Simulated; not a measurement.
# CH4MgS2 (SMILES C[S][Mg][SH]): energies and forces away from the minimum

An exercise on one series of results from a longer session: the logs are not shown, and one member is left open.

Computed with an electronic-structure code, Gaussian basis. Level: single points with forces in def2-TZVPP.

Levels: PBE-D4, r2SCAN-D4, PBE0-D4, wB97M-V, Hartree-Fock, MP2, CCSD, CCSD(T). Each coordinate is moved by a Gaussian draw of the width named (0.7 of it for atoms other than hydrogen): 0.04, 0.04, 0.04, 0.02 Å.

Correlated methods freeze the cores. The outer core shell of Li, Na, Mg and K is correlated.

2 further runs of the same task are left out: 2 set aside as unsound or not needed.

**Where the work starts**

SMILES `C[S][Mg][SH]`, 8 atoms, charge 0, spin multiplicity 1.

Atoms are counted from 1 here; the program's logs count them from 0.

Bond lengths: C1–S2 1.759 Å, C1–H5 1.148 Å, C1–H6 1.175 Å, C1–H7 1.085 Å, S2–Mg3 2.437 Å, Mg3–S4 2.413 Å, S4–H8 1.442 Å. Angles: S2–C1–H5 110.9°, S2–C1–H6 110.1°, S2–C1–H7 112.7°, H5–C1–H6 104.7°, H5–C1–H7 110.5°, H6–C1–H7 107.7°, C1–S2–Mg3 90.2°, S2–Mg3–S4 176.9°, Mg3–S4–H8 89.5°.

As a file:

```xyz
8
charge 0, multiplicity 1
C    -0.3245    1.5377    0.3313
S     1.3900    1.3184    0.0036
Mg    1.0265   -1.0643   -0.3591
S     0.7951   -3.4421   -0.6979
H    -0.9548    1.2661   -0.5893
H    -0.5570    2.6724    0.5268
H    -0.6589    0.9788    1.1985
H    -0.6242   -3.3241   -0.4698
```

Set-up of the first run:

The input, pre/in.yaml:

```yaml
crystal:
  periodic: [false, false, false]
  atoms:
    - {symbol: C, position_ang: [-0.324500, 1.537700, 0.331300]}
    - {symbol: S, position_ang: [1.390000, 1.318400, 0.003600]}
    - {symbol: Mg, position_ang: [1.026500, -1.064300, -0.359100]}
    - {symbol: S, position_ang: [0.795100, -3.442100, -0.697900]}
    - {symbol: H, position_ang: [-0.954800, 1.266100, -0.589300]}
    - {symbol: H, position_ang: [-0.557000, 2.672400, 0.526800]}
    - {symbol: H, position_ang: [-0.658900, 0.978800, 1.198500]}
    - {symbol: H, position_ang: [-0.624200, -3.324100, -0.469800]}
basis:
  gaussian: {orbitals: def2-SVP}
hamiltonian: {xc: pbe, dispersion: d4}
relax: {f_tol: 0.03, max_steps: 250}
```

No record of the launch command was kept for these runs.

Steps of the session up to this table: A first relaxation in a small basis; Finding the minimum; Reference energies at the minimum; Structure 1, width 0.04 Å; Structure 2, width 0.04 Å; Structure 3, width 0.04 Å; Structure 4, width 0.02 Å.

One table of the session follows, with a row left open; its other results are not shown here.

| method | RMS force component (eV/Å) | angle to CCSD(T) forces (°) | dipole (D) |
| --- | --- | --- | --- |
| PBE-D4 | 0.262 | 16.4 | 1.32 |
| r2SCAN-D4 | ? | ? | ? |
| PBE0-D4 | 0.368 | 12.6 | 1.35 |
| wB97M-V | 0.385 | 7.7 | 1.28 |
| CCSD(T) | 0.365 | reference | 1.25 |

Estimate the missing values for r2SCAN-D4.

The run gave: RMS force component (eV/Å): 0.352; angle to CCSD(T) forces (°): 4.5; dipole (D): 1.39. In the column «RMS force component (eV/Å)» it lies between PBE-D4 (0.262) and CCSD(T) (0.365).

Time and hardware: 38 timed runs behind this (inputs of 8 atoms) took 2.3 s to 9.4 min of wall time each (median 5.3 s), on 4 threads (processor not recorded). Among them: PBE-D4/def2-TZVPP (7 runs), 2.3 to 3.5 s each; r2SCAN-D4/def2-TZVPP (7 runs), 4.3 to 6 s each; PBE0-D4/def2-TZVPP (7 runs), 3.9 to 5.5 s each; wB97M-V/def2-TZVPP (7 runs), 10 to 13 s each; PBE0-D4/def2-TZVP relaxation, 1.9 min; CCSD(T)/def2-TZVPP (7 runs), 69 s to 9.4 min each. The times give a sense of scale, and aren't a controlled comparison. The program was a development build.
